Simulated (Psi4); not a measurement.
# UPBE/cc-pVDZ run of C2F3Si (SMILES [C]#C[Si](F)(F)F)

What is the vertical doublet–quartet gap of C2F3Si at UPBE/cc-pVDZ? 

The calculation is run with Psi4 1.11.

27 further runs of the same task are left out: 27 that didn't finish.

## (1) The molecule

C2F3Si: 6 atoms, total charge 0, spin state doublet. As SMILES, `[C]#C[Si](F)(F)F`. The shape is that of a PBE0-D4/def2-TZVP optimisation.

Bond lengths: C1–C2 1.209 Å, C2–Si3 1.796 Å, Si3–F4 1.568 Å, Si3–F5 1.568 Å, Si3–F6 1.568 Å. Angles: C1–C2–Si3 180.0°, C2–Si3–F4 110.5°, C2–Si3–F5 110.4°, C2–Si3–F6 110.5°, F4–Si3–F5 108.5°, F4–Si3–F6 108.5°, F5–Si3–F6 108.5°.

## (2) Energy and gradient at UPBE/cc-pVDZ

File run.py:

```python
import psi4

psi4.set_memory('2200 MB')
psi4.set_num_threads(1)
psi4.set_output_file('output.dat', False)

molecule = psi4.geometry("""
0 2
C     -0.330200    -2.361200     0.703200
C     -0.165800    -1.214800     0.356500
Si     0.078600     0.488400    -0.158600
F     -1.011900     0.906200    -1.204900
F      1.491100     0.664500    -0.816000
F     -0.019800     1.452900     1.073600
symmetry c1
""")

psi4.set_options({
    'basis': 'cc-pVDZ',
    'reference': 'uks',
    'puream': True,
    'e_convergence': 1e-09,
    'd_convergence': 1e-08,
    'scf_type': 'pk',
    'dft_radial_points': 99,
    'dft_spherical_points': 590,
    'maxiter': 100,
})

e, wfn = psi4.gradient('PBE', molecule=molecule, return_wfn=True)
psi4.oeprop(wfn, 'QUADRUPOLE', 'LOWDIN_CHARGES', 'DIPOLE', title='PBE')
print('gradient / Eh bohr^-1')
print(e.np.round(6))
print(f'energy = {wfn.energy():.10f} Eh')
```

Started as:

```sh
$ python run.py
```

output.dat:

```text
[...]
  Running in c1 symmetry.
[...]
  Nuclear repulsion =  286.699050461002571
[...]
  Multiplicity = 2
[...]
  Nalpha       = 27
  Nbeta        = 26
[...]
    Number of basis functions: 88
[...]
   @UKS iter   1:  -664.39799503168956   -1.79409e-01   9.31798e-03 DIIS/ADIIS
[...]
   @UKS iter  15:  -664.70255904977557   -2.61480e-12   7.41089e-09 DIIS
[...]
   @S^2 Observed:                7.722980621E-01
[...]
    Orbital Energies [Eh]
    ---------------------
    Alpha Occupied:
       1A    -65.570417     2A    -24.298621     3A    -24.298606
       4A    -24.298594     5A     -9.993574     6A     -9.934183
       7A     -5.193168     8A     -3.605934     9A     -3.605933
      10A     -3.603047    11A     -1.144857    12A     -1.115542
      13A     -1.115518    14A     -0.727395    15A     -0.560994
      16A     -0.482617    17A     -0.465337    18A     -0.465328
      19A     -0.408970    20A     -0.408966    21A     -0.402216
      22A     -0.387253    23A     -0.387237    24A     -0.368462
      25A     -0.358992    26A     -0.305031    27A     -0.305030
    Alpha Virtual:
[...]
  @UKS Final Energy:  -664.70255904977557
   => Energetics <=
    Nuclear Repulsion Energy =            286.6990504610025710
    One-Electron Energy =               -1490.9779449851985191
    Two-Electron Energy =                 602.2761656144554081
    DFT Exchange-Correlation Energy =     -62.6998301400350329
    Empirical Dispersion Energy =           0.0000000000000000
    VV10 Nonlocal Energy =                  0.0000000000000000
    Total Energy =                       -664.7025590497755729
[...]
  -Total Gradient:
     Atom            X                  Y                   Z
    ------   -----------------  -----------------  -----------------
       1        0.006716260195     0.046830186350    -0.014162787708
       2       -0.005139758296    -0.035862078898     0.010844111820
       3        0.005822579925     0.040382798481    -0.012163109848
       4        0.036613151522    -0.013705212070     0.034966937083
       5       -0.047368989884    -0.005602192382     0.021914319441
       6        0.003349782137    -0.032106232985    -0.041458094482
[...]
 Multipole Moments:
 ------------------------------------------------------------------------------------
     Multipole            Electronic (a.u.)      Nuclear  (a.u.)        Total (a.u.)
 ------------------------------------------------------------------------------------
 L = 1.  Multiply by 2.5417464519 to convert [e a0] to [Debye]
 Dipole X            :          0.2435124           -0.3034592           -0.0599468
 Dipole Y            :          1.6969503           -2.1150673           -0.4181170
 Dipole Z            :         -0.5131269            0.6397464            0.1266195
 Magnitude           :                                                    0.4409625
 L = 2.  Multiply by 1.3450342976 to convert [e a0^2] to [Debye ang]
 Quadrupole XX       :       -136.1728098          107.2720708          -28.9007389
 Quadrupole XY       :        -22.0239534           22.4844677            0.4605143
[...]
```

Standard output:

```text
gradient / Eh bohr^-1
[[ 0.006716  0.04683  -0.014163]
 [-0.00514  -0.035862  0.010844]
 [ 0.005823  0.040383 -0.012163]
 [ 0.036613 -0.013705  0.034967]
 [-0.047369 -0.005602  0.021914]
 [ 0.00335  -0.032106 -0.041458]]
energy = -664.7025590498 Eh
```

Wall time 42 s (1 thread of Intel Xeon Platinum 8488C (Sapphire Rapids), shared host); peak memory 1.1 GiB.

## (3) The quartet, same level

File input.inp:

```
memory 2200 mb

molecule {
  0 4
  C     -0.62398757    -4.46202133     1.32885541
  C     -0.31331659    -2.29563930     0.67368736
  Si     0.14853247     0.92294224    -0.29971056
  F     -1.91221387     1.71246981    -2.27693101
  F      2.81777062     1.25572301    -1.54201652
  F     -0.03741658     2.74558309     2.02880997
  units bohr
  symmetry c1
  no_reorient
  no_com
}

set reference uks
set puream true
set e_convergence 1e-09
set d_convergence 1e-08
set scf_type pk
set dft_radial_points 99
set dft_spherical_points 590
set maxiter 100

e_tot, wfn = gradient('pbe/cc-pVDZ', return_wfn=True)
oeprop(wfn, 'LOWDIN_CHARGES', 'MAYER_INDICES', 'DIPOLE')
```

Started as:

```sh
$ psi4 -i input.inp -o input.out -n 1
```

input.out, cut to the lines that bear on the results:

```text
[...]
  Running in c1 symmetry.
[...]
  Nuclear repulsion =  286.699050401280147
[...]
  Multiplicity = 4
[...]
  Nalpha       = 28
  Nbeta        = 25
[...]
    Number of basis functions: 88
[...]
   @UKS iter   1:  -664.20919401057756    9.39226e-03   8.42026e-03 DIIS/ADIIS
[...]
   @UKS iter  57:  -664.51764944623721   -1.80762e-11   6.96992e-09 DIIS
[...]
   @S^2 Observed:                3.762711606E+00
[...]
  @UKS Final Energy:  -664.51764944623721
   => Energetics <=
    Nuclear Repulsion Energy =            286.6990504012801466
    One-Electron Energy =               -1490.9306698564437283
    Two-Electron Energy =                 602.4789506562939323
    DFT Exchange-Correlation Energy =     -62.7649806473675866
    Empirical Dispersion Energy =           0.0000000000000000
    VV10 Nonlocal Energy =                  0.0000000000000000
    Total Energy =                       -664.5176494462372148
[...]
  -Total Gradient:
     Atom            X                  Y                   Z
    ------   -----------------  -----------------  -----------------
       1        0.035836306039     0.246239075095    -0.074057987737
       2       -0.037113901995    -0.242748531524     0.071598374186
       3        0.004482230318     0.060282062193    -0.021491850396
       4        0.039242954686    -0.020894001445     0.040035905916
       5       -0.049000476106    -0.006943214123     0.026620122084
       6        0.006545951017    -0.035998943437    -0.042762718364
[...]
 Multipole Moments:
 ------------------------------------------------------------------------------------
     Multipole            Electronic (a.u.)      Nuclear  (a.u.)        Total (a.u.)
 ------------------------------------------------------------------------------------
 L = 1.  Multiply by 2.5417464519 to convert [e a0] to [Debye]
 Dipole X            :         -4.3863968            4.2688912           -0.1175057
 Dipole Y            :        -24.4681665           23.7992108           -0.6689558
 Dipole Z            :          8.4773855           -8.2919293            0.1854563
 Magnitude           :                                                    0.7040621
[...]
```

Wall time 80 s (1 thread of Intel Xeon Platinum 8488C (Sapphire Rapids), shared host); peak memory 1.1 GiB.

## (4) Outcome

At UPBE/cc-pVDZ:

| quantity | value |
| --- | --- |
| doublet: total energy | -664.70256 Eh |
| doublet: dipole moment | 1.12 D |
| doublet: HOMO energy (highest over α and β) | -7.95 eV |
| doublet: LUMO energy (lowest over α and β) | -6.69 eV |
| doublet: ⟨S²⟩ | 0.772 |
| doublet: largest force on an atom | 2.702 eV/Å |
| quartet: total energy | -664.51765 Eh |
| quartet: dipole moment | 1.79 D |
| quartet: HOMO energy (highest over α and β) | -3.15 eV |
| quartet: ⟨S²⟩ | 3.763 |
| quartet: largest force on an atom | 13.350 eV/Å |
| vertical energy of the quartet above the doublet | 5.032 eV |

What this shows: At this shape the quartet lies 5.03 eV (116 kcal/mol) above the doublet. The largest force (doublet) is 2.70 eV/Å: the shape isn't a stationary point for this species at this level.
